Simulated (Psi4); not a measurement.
# PBE/cc-pVDZ (sweep point 8) run of C2H3Br (vinyl bromide)

Aim: the vertical singlet–triplet gap of C2H3Br (vinyl bromide) at PBE/cc-pVDZ (sweep point 8), from 2 runs. 

Program for the calculation: Psi4 1.11.

4 further runs of the same task are left out: 4 set aside as unsound or not needed.

**1. Starting point**

C2H3Br has 6 atoms, charge 0, and is taken as a singlet. SMILES: `C=CBr`. Geometry: relaxed at PBE0-D4/def2-TZVP.

Bond lengths: C1–C2 1.319 Å, C2–Br3 1.881 Å, C1–H4 1.083 Å, C1–H5 1.084 Å, C2–H6 1.082 Å. Angles: C1–C2–Br3 123.4°, C1–C2–H6 124.1°, Br3–C2–H6 112.6°, C2–C1–H4 122.5°, C2–C1–H5 119.4°, H4–C1–H5 118.1°.

**2. A single-point energy at PBE/cc-pVDZ (sweep point 8)**

The input, job.in:

```
memory 1600 mb

molecule {
  C     -0.550460     0.207600    -0.473000
  C      0.418150     0.025740     0.403150
  Br     1.201850    -1.649360     0.746820
  H     -0.963860    -0.603240    -1.059290
  H     -0.955390     1.202650    -0.619610
  H      0.849720     0.816610     1.001930
  symmetry c1
}

set globals {
  basis                cc-pVDZ
  puream               true
  scf_type             pk
  dft_radial_points    250
  dft_spherical_points 1202
}

energy('pbe')
print_variables()
```

Run with:

```
$ psi4 -n 1 job.in job.out
```

job.out:

```text
[...]
  Running in c1 symmetry.
[...]
  Nuclear repulsion =  145.186770947368899
[...]
  Multiplicity = 1
[...]
  Nalpha       = 25
  Nbeta        = 25
[...]
    Number of basis functions: 70
[...]
   @RKS iter   1: -2651.25041413465578   -1.24779e+00   1.24252e-02 DIIS/ADIIS
[...]
   @RKS iter   9: -2651.62252689631532   -7.93211e-08   6.77085e-07 DIIS
[...]
    Orbital Energies [Eh]
    ---------------------
    Doubly Occupied:
       1A   -481.027751     2A    -61.838864     3A    -55.754098
       4A    -55.750433     5A    -55.750133     6A     -9.950925
       7A     -9.907959     8A     -8.425285     9A     -6.303436
      10A     -6.290369    11A     -6.289472    12A     -2.501377
      13A     -2.498077    14A     -2.497478    15A     -2.487751
      16A     -2.487741    17A     -0.761197    18A     -0.672148
      19A     -0.522811    20A     -0.432032    21A     -0.395095
      22A     -0.329054    23A     -0.305995    24A     -0.250653
      25A     -0.224853
[...]
  @RKS Final Energy: -2651.62252689631532
   => Energetics <=
    Nuclear Repulsion Energy =            145.1867709473688990
    One-Electron Energy =               -3974.3941880779420899
    Two-Electron Energy =                1280.3150738715980879
    DFT Exchange-Correlation Energy =    -102.7301836373404171
    Empirical Dispersion Energy =           0.0000000000000000
    VV10 Nonlocal Energy =                  0.0000000000000000
    Total Energy =                      -2651.6225268963153212
[...]
 Multipole Moments:
 ------------------------------------------------------------------------------------
     Multipole            Electronic (a.u.)      Nuclear  (a.u.)        Total (a.u.)
 ------------------------------------------------------------------------------------
 L = 1.  Multiply by 2.5417464519 to convert [e a0] to [Debye]
 Dipole X            :          6.0265669           -6.2451275           -0.2185606
 Dipole Y            :         -8.1288858            8.5521462            0.4232604
 Dipole Z            :          3.7787342           -3.8850681           -0.1063339
 Magnitude           :                                                    0.4880830
[...]
```

Wall time 64 s (1 thread of Intel Xeon at 2.70GHz, shared host); peak memory 1.4 GiB.

**3. The triplet**

The input, c2h3br.dat:

```
memory 1600 mb

molecule system {
  0 3
  C     -0.550460     0.207600    -0.473000
  C      0.418150     0.025740     0.403150
  Br     1.201850    -1.649360     0.746820
  H     -0.963860    -0.603240    -1.059290
  H     -0.955390     1.202650    -0.619610
  H      0.849720     0.816610     1.001930
  symmetry c1
}

set {
  basis                cc-pVDZ
  reference            uks
  puream               true
  scf_type             pk
  dft_radial_points    250
  dft_spherical_points 1202
  maxiter              100
}

result, w = energy('pbe', return_wfn=True)
```

Run with:

```
$ psi4 c2h3br.dat c2h3br.out -n 1
```

c2h3br.out:

```text
[...]
  Running in c1 symmetry.
[...]
  Nuclear repulsion =  145.186770947368899
[...]
  Multiplicity = 3
[...]
  Nalpha       = 26
  Nbeta        = 24
[...]
    Number of basis functions: 70
[...]
   @UKS iter   1: -2650.71643051198816   -7.13804e-01   1.55004e-02 DIIS/ADIIS
[...]
   @UKS iter  11: -2651.46478285912781   -3.39469e-09   3.94384e-07 DIIS
[...]
   @S^2 Observed:                2.005384020E+00
[...]
    Orbital Energies [Eh]
    ---------------------
    Alpha Occupied:
       1A   -481.050426     2A    -61.860793     3A    -55.775490
       4A    -55.773639     5A    -55.771868     6A     -9.936116
       7A     -9.902215     8A     -8.446916     9A     -6.322940
      10A     -6.315180    11A     -6.310189    12A     -2.521860
      13A     -2.520475    14A     -2.516801    15A     -2.511101
      16A     -2.510661    17A     -0.777605    18A     -0.691941
      19A     -0.523986    20A     -0.435345    21A     -0.399243
      22A     -0.335317    23A     -0.329344    24A     -0.265335
      25A     -0.257101    26A     -0.071571
    Alpha Virtual:
[...]
  @UKS Final Energy: -2651.46478285912781
   => Energetics <=
    Nuclear Repulsion Energy =            145.1867709473688990
    One-Electron Energy =               -3973.6081173192565075
    Two-Electron Energy =                1279.7262712886592908
    DFT Exchange-Correlation Energy =    -102.7697077758993771
    Empirical Dispersion Energy =           0.0000000000000000
    VV10 Nonlocal Energy =                  0.0000000000000000
    Total Energy =                      -2651.4647828591278085
[...]
 Multipole Moments:
 ------------------------------------------------------------------------------------
     Multipole            Electronic (a.u.)      Nuclear  (a.u.)        Total (a.u.)
 ------------------------------------------------------------------------------------
 L = 1.  Multiply by 2.5417464519 to convert [e a0] to [Debye]
 Dipole X            :          6.2259037           -6.2451275           -0.0192239
 Dipole Y            :         -8.4058577            8.5521462            0.1462885
 Dipole Z            :          3.9017856           -3.8850681            0.0167174
 Magnitude           :                                                    0.1484903
[...]
```

It took 1.7 min on 1 thread of Intel Xeon at 2.70GHz, shared host; peak memory 1.4 GiB.

**4. Summary of results**

Level: PBE/cc-pVDZ (sweep point 8).

| quantity | value |
| --- | --- |
| singlet: total energy | -2651.62253 Eh |
| singlet: dipole moment | 1.24 D |
| singlet: HOMO energy | -6.12 eV |
| singlet: LUMO energy | -1.06 eV |
| singlet: HOMO–LUMO gap | 5.06 eV |
| triplet: total energy | -2651.46478 Eh |
| triplet: dipole moment | 0.38 D |
| triplet: HOMO energy (highest over α and β) | -1.95 eV |
| triplet: ⟨S²⟩ | 2.005 |
| vertical energy of the triplet above the singlet | 4.292 eV |

**Reading.** At this shape the triplet lies 4.29 eV (99 kcal/mol) above the singlet.
